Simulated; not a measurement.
# CH₅AlGeOS: reading failed and doubtful runs

Aim: try 3 inputs for CH₅AlGeOS as typed, read how each ends, and find what has to change.

Computed with an electronic-structure code, Gaussian basis. Level: the settings change from run to run.

## Step 1: The molecule

An earlier PBE0-D4 in a triple-zeta def2 set relaxation fixed the geometry.

10 atoms, charge 0, spin multiplicity 1.

Atoms are counted from 1 here; the program's logs count them from 0.

Bond lengths: O1–Ge2 1.784 Å, O1–H6 0.960 Å, Ge2–Al3 2.416 Å, Ge2–S5 2.352 Å, Ge2–H7 1.538 Å, Al3–C4 1.950 Å, Al3–S5 2.425 Å, Al3–H8 1.578 Å, C4–S5 1.848 Å, C4–H9 1.086 Å, C4–H10 1.090 Å. Angles: Ge2–O1–H6 111.9°, O1–Ge2–Al3 126.3°, O1–Ge2–S5 110.2°, O1–Ge2–H7 102.3°, Al3–Ge2–S5 61.1°, Al3–Ge2–H7 131.5°, S5–Ge2–H7 104.7°, Ge2–Al3–C4 87.7°, Ge2–Al3–S5 58.1°, Ge2–Al3–H8 135.2°, C4–Al3–S5 48.5°, C4–Al3–H8 132.6°, S5–Al3–H8 129.7°, Al3–C4–S5 79.3°, Al3–C4–H9 125.2°, Al3–C4–H10 116.4°, S5–C4–H9 111.6°, S5–C4–H10 108.1° and more.

## Step 2: Try 1

Contents of in.yaml:

```yaml
crystal:
  periodic: [false, false, false]
  atoms:
    - {symbol: O, position_ang: [-0.807958, 2.231694, 0.745181]}
    - {symbol: Ge, position_ang: [0.378642, 0.942492, 1.080077]}
    - {symbol: Al, position_ang: [0.117217, -1.405886, 0.576737]}
    - {symbol: C, position_ang: [-0.259286, -0.888373, -1.265716]}
    - {symbol: S, position_ang: [1.261820, 0.107893, -0.933233]}
    - {symbol: H, position_ang: [-1.656254, 1.876031, 0.470688]}
    - {symbol: H, position_ang: [1.538083, 1.724030, 1.720250]}
    - {symbol: H, position_ang: [0.619218, -2.753517, 1.226543]}
    - {symbol: H, position_ang: [-1.087095, -0.260813, -1.584089]}
    - {symbol: H, position_ang: [-0.021386, -1.624652, -2.033339]}
basis:
  gaussian: {orbitals: aug-cc-pVDZ, final_grid: {core_spheres: 8, valence_spheres: 7, degree: 23}}
magnetization: {spin_polarized: true, initial_magnetization: 2}
hamiltonian: {xc: {name: PBE}}
correlation: {method: rpa, electrons: all}
accuracy: high
charge: 1
```

Run with:

```console
$ dft run in.yaml --threads 4 --pin off --events-out ev --progress --plain --max-ram 10444MiB
```

The program printed:

```text
Error: YAML parse error: error: line 20 column 1: unknown field `charge`, expected one of crystal, accuracy, basis, kpoints, hamiltonian, magnetization, projection, total_charge, correlation, batch, efield, external_charges, scf, relax, neb, saddle, md, ramp, phonons, dielectric, real_time, elastic, magnetic_configurations, gw, evaluate, workflow, output, checkpoint, execution
  --> <input>:20:1
   |
18 | correlation: {method: rpa, electrons: all}
19 | accuracy: high
20 | charge: 1
   | ^ unknown field `charge`, expected one of crystal, accuracy, basis, kpoints, hamiltonian, magnetization, projection, total_charge, correlation, batch, efield, external_charges, scf, relax, neb, saddle, md, ramp, phonons, dielectric, real_time, elastic, magnetic_configurations, gw, evaluate, workflow, output, checkpoint, execution
```

Wall time 0.05 s (4 threads of AMD EPYC 7R43, shared host).

**Diagnosis.** The program refused the input. The input holds a key that doesn't belong there. To mend it, remove the key, or spell it as the input reference has it, and set charge and spin to those of the species named.

## Step 3: Try 2

Contents of in.yaml:

```yaml
crystal:
  periodic: [true, true, true]
  atoms:
    - {symbol: O, position_ang: [-0.782351, 2.237804, 0.683172]}
    - {symbol: Ge, position_ang: [0.409641, 1.003270, 1.059453]}
    - {symbol: Al, position_ang: [0.064525, -1.387487, 0.569115]}
    - {symbol: C, position_ang: [-0.221711, -0.870763, -1.287517]}
    - {symbol: S, position_ang: [1.213197, 0.097333, -1.008083]}
    - {symbol: H, position_ang: [-1.635418, 1.915843, 0.444087]}
    - {symbol: H, position_ang: [1.564848, 1.742608, 1.727534]}
    - {symbol: H, position_ang: [0.626646, -2.842102, 1.213586]}
    - {symbol: H, position_ang: [-1.106166, -0.326590, -1.582396]}
    - {symbol: H, position_ang: [-0.023593, -1.664996, -2.061344]}
basis:
  gaussian: {orbitals: def2-mTZVPP}
hamiltonian: {xc: {name: HSE06}}
accuracy: high
```

Launched as before.

The program printed:

```text
Error: YAML parse error: error: line 2 column 3: crystal: missing field `lattice` (a structure is typed as `lattice` and `atoms`, a molecule's as `atoms` in Å alone, or read from a run's directory, `checkpoint`)
 --> <input>:2:3
  |
1 | crystal:
2 |   periodic: [true, true, true]
  |   ^ crystal: missing field `lattice` (a structure is typed as `lattice` and `atoms`, a molecule's as `atoms` in Å alone, or read from a run's directory, `checkpoint`)
3 |   atoms:
4 |     - {symbol: O, position_ang: [-0.782351, 2.237804, 0.683172]}
  |
```

It took 0.05 s on 4 threads of AMD EPYC 7R43, shared host.

What is wrong: The program refused the input. The molecule is marked periodic without a cell. Its coordinates are also moved off the relaxed structure. To mend it, set periodic to false, or give a lattice.

## Step 4: Try 3

Contents of in.yaml:

```yaml
crystal:
  periodic: [false, false, false]
  atoms:
    - {symbol: O, position_ang: [-0.807958, 2.231694, 0.745181]}
    - {symbol: Ge, position_ang: [0.378642, 0.942492, 1.080077]}
    - {symbol: Al, position_ang: [0.117217, -1.405886, 0.576737]}
    - {symbol: C, position_ang: [-0.259286, -0.888373, -1.265716]}
    - {symbol: S, position_ang: [1.261820, 0.107893, -0.933233]}
    - {symbol: H, position_ang: [-1.656254, 1.876031, 0.470688]}
    - {symbol: H, position_ang: [1.538083, 1.724030, 1.720250]}
    - {symbol: H, position_ang: [0.619218, -2.753517, 1.226543]}
    - {symbol: H, position_ang: [-1.087095, -0.260813, -1.584089]}
    - {symbol: H, position_ang: [-0.021386, -1.624652, -2.033339]}
basis:
  gaussian: {orbitals: cc-pVTZ-DK, final_grid: {core_spheres: 8, valence_spheres: 7, degree: 23}}
total_charge: -1
magnetization: {spin_polarized: true, initial_magnetization: 1}
hamiltonian: {xc: {name: wB97X-D}, pseudopotentials: {relativity: scalar}}
accuracy: high
output: {forces: true}
```

Same command.

The program printed:

```text
Error: YAML parse error: error: line 18 column 19: hamiltonian.xc: no functional is named "wB97X-D"; the names, which are not case-sensitive, are SVWN5, SPW92, PBE, PBE0, PBEsol, revPBE, revPBE0, RPBE, rPW86-PBE, HSE06, wPBEh, LC-wPBE, HISS, HF, BLYP, B3LYP, B3LYP5, BHLYP, CAM-B3LYP, r2SCAN, r2SCANh, r2SCAN0, r2SCAN50, B97, wB97, wB97X, wB97X-V, B97M-V, wB97M-V, B2PLYP, B2GP-PLYP, PBE0-DH, PBE-QIDH
  --> <input>:18:19
   |
16 | total_charge: -1
17 | magnetization: {spin_polarized: true, initial_magnetization: 1}
18 | hamiltonian: {xc: {name: wB97X-D}, pseudopotentials: {relativity: scalar}}
   |                   ^ hamiltonian.xc: no functional is named "wB97X-D"; the names, which are not case-sensitive, are SVWN5, SPW92, PBE, PBE0, PBEsol, revPBE, revPBE0, RPBE, rPW86-PBE, HSE06, wPBEh, LC-wPBE, HISS, HF, BLYP, B3LYP, B3LYP5, BHLYP, CAM-B3LYP, r2SCAN, r2SCANh, r2SCAN0, r2SCAN50, B97, wB97, wB97X, wB97X-V, B97M-V, wB97M-V, B2PLYP, B2GP-PLYP, PBE0-DH, PBE-QIDH
19 | accuracy: high
20 | output: {forces: true}
   |
```

Run time: 0.05 s. Hardware: 4 threads of AMD EPYC 7R43, shared host.

What is wrong: The program refused the input. The method's name isn't one that the program takes here. It also asks for charge -1 and multiplicity 2, another species or state than the molecule above. Cure: name a functional that the program knows, and set charge and spin to those of the species named.

## Step 5: How the tries ended

```csv
try,level,ended,cause,time
1,RPA/aug-cc-pVDZ,refused,the input holds a key that doesn't belong there,0.05 s
2,HSE06/def2-mTZVPP,refused,the molecule is marked periodic without a cell,0.05 s
3,wB97X-D/cc-pVTZ-DK,refused,the method's name isn't one that the program takes here,0.05 s
```

**Reading.** 3 refused. A refusal costs next to no computing time.
